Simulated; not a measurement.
# CH4OSSi: atomisation energy from a Python script

How much energy holds CH4OSSi together? Aim: an atomisation energy, for CH4OSSi, run from a script.

All numbers are computed with the Python package of the program. Level of theory: B3LYP/def2-TZVP.

### 1 The structure

Bond lengths: C1–S2 1.787 Å, S2–Si3 2.161 Å, Si3–O4 1.705 Å, C1–H5 1.066 Å, C1–H6 1.068 Å, C1–H7 1.142 Å, O4–H8 0.937 Å. Angles: C1–S2–Si3 105.1°, S2–C1–H5 112.9°, S2–C1–H6 113.2°, S2–C1–H7 109.7°, H5–C1–H6 110.8°, H5–C1–H7 105.4°, H6–C1–H7 104.2°, S2–Si3–O4 100.5°, Si3–O4–H8 118.3°.

No structure file is read: the coordinates are typed or built in the script.

### 2 The code

ch4ossi.py reads:

```python
"""Atomisation energy of CH4OSSi at the given geometry."""

from collections import Counter

import dft as az

params = {
    "basis_set": "def2-TZVP",
    "xc": "b3lyp",
}


def total_energy(molecule, charge=0, unpaired=0):
    calc = molecule.calculation().basis(gaussian=params["basis_set"]).functional(params["xc"])
    if charge:
        calc = calc.charge(charge)
    if unpaired:
        calc = calc.spin("collinear", total=unpaired)
    report = calc.run(threads=1).report
    if report["published_state_doubts"]:
        print("  doubts:", report["published_state_doubts"])
    return report["free_energy_ev"]

geometry_ang = [
    ("C", (0.7252, 0.7284, -0.763)),
    ("S", (0.0759, -0.9258, -0.948)),
    ("Si", (-1.7556, -0.9447, 0.1981)),
    ("O", (-1.1304, -0.9642, 1.7842)),
    ("H", (0.8842, 0.9996, 0.2561)),
    ("H", (1.6049, 0.9023, -1.3427)),
    ("H", (-0.0292, 1.4859, -1.1639)),
    ("H", (-0.283, -1.3387, 1.9232)),
]
ch4ossi = az.Crystal.molecule()
for symbol, xyz in geometry_ang:
    ch4ossi = ch4ossi.atom(symbol, xyz)

# Hund ground states
unpaired = {"C": 2, "S": 2, "Si": 2, "O": 2, "H": 1}
counts = Counter(site.symbol for site in ch4ossi.cartesian_sites)
atom_energy = {s: total_energy(az.Crystal.molecule().atom(s, (0, 0, 0)), 0, unpaired[s]) for s in counts}
whole = total_energy(ch4ossi, 0, 0)
for s, e in atom_energy.items():
    print(f"{s:2s} x{counts[s]}  {e:14.5f} eV")
print(f"CH4OSSi: {whole:.5f} eV")
split = sum(counts[s] * e for s, e in atom_energy.items()) - whole
print(f"atomisation energy (no zero-point term): {split:.3f} eV, {split / sum(counts.values()):.3f} eV an atom")
```

### 3 The input behind the calls

The engine receives this input (first run):

```yaml
crystal:
  periodic: [false, false, false]
  atoms:
    - { symbol: C, position_ang: [0.0, 0.0, 0.0] }
basis:
  gaussian:
    orbitals: def2-TZVP
hamiltonian:
  xc: b3lyp
magnetization:
  spin_polarized: true
  initial_magnetization: 2.0
```

### 4 The run

On the command line:

```bash
$ python ch4ossi.py
```

Log:

```text
C  x1     -1030.20887 eV
S  x1    -10833.73371 eV
Si x1     -7874.75881 eV
O  x1     -2043.47374 eV
H  x4       -13.66431 eV
CH4OSSi: -21865.81941 eV
atomisation energy (no zero-point term): 28.987 eV, 3.623 eV an atom
```

Run time: 6.2 s. Hardware: 1 thread of Arm Neoverse V2, shared host; peak memory 0.37 GiB.

### 5 Inputs of later runs

The engine's inputs for some of the other runs:

Run 3, against run 1:

```diff
@@ -4 +4 @@
-    - { symbol: C, position_ang: [0.0, 0.0, 0.0] }
+    - { symbol: Si, position_ang: [0.0, 0.0, 0.0] }
```

Run 4, against run 1:

```diff
@@ -4 +4 @@
-    - { symbol: C, position_ang: [0.0, 0.0, 0.0] }
+    - { symbol: O, position_ang: [0.0, 0.0, 0.0] }
```

Run 6, against run 1:

```diff
@@ -4 +4,8 @@
-    - { symbol: C, position_ang: [0.0, 0.0, 0.0] }
+    - { symbol: C, position_ang: [0.7252, 0.7284, -0.763] }
+    - { symbol: S, position_ang: [0.0759, -0.9258, -0.948] }
+    - { symbol: Si, position_ang: [-1.7556, -0.9447, 0.1981] }
+    - { symbol: O, position_ang: [-1.1304, -0.9642, 1.7842] }
+    - { symbol: H, position_ang: [0.8842, 0.9996, 0.2561] }
+    - { symbol: H, position_ang: [1.6049, 0.9023, -1.3427] }
+    - { symbol: H, position_ang: [-0.0292, 1.4859, -1.1639] }
+    - { symbol: H, position_ang: [-0.283, -1.3387, 1.9232] }
@@ -10,3 +16,0 @@
-magnetization:
-  spin_polarized: true
-  initial_magnetization: 2.0
```

### 6 The engine's runs

The 6 runs, in the order started:

```csv
run,system,unpaired or total moment,energy (eV),<S²>,SCF cycles,CPU time (s)
1,C,2,-1030.2089,2.00,11,0.14
2,S,2,-10833.7337,2.00,13,0.28
3,Si,2,-7874.7588,2.00,23,0.44
4,O,2,-2043.4737,2.00,12,0.15
5,H,1,-13.6643,0.75,8,0.05
6,CH4OSSi,not set,-21865.8194,0.00,18,4.7
```

Totals carry meaning only in balanced differences at one level of theory.

### 7 Results

```
                         quantity      value
atomisation energy, no zero point  28.987 eV
                    runs compared          6
```

What this shows: Zero-point motion and spin-orbit terms of the atoms are left out, and both would lower it. 28.987 eV from the electronic energies, without the zero-point term. The geometry is a force-field or estimated start, not a minimum of this method, and the basis set is short of its limit. All parts are taken at fixed geometry, without zero-point energy. b3lyp holds the VWN-RPA fit, as in Gaussian; the form of ORCA and Turbomole is b3lyp5.
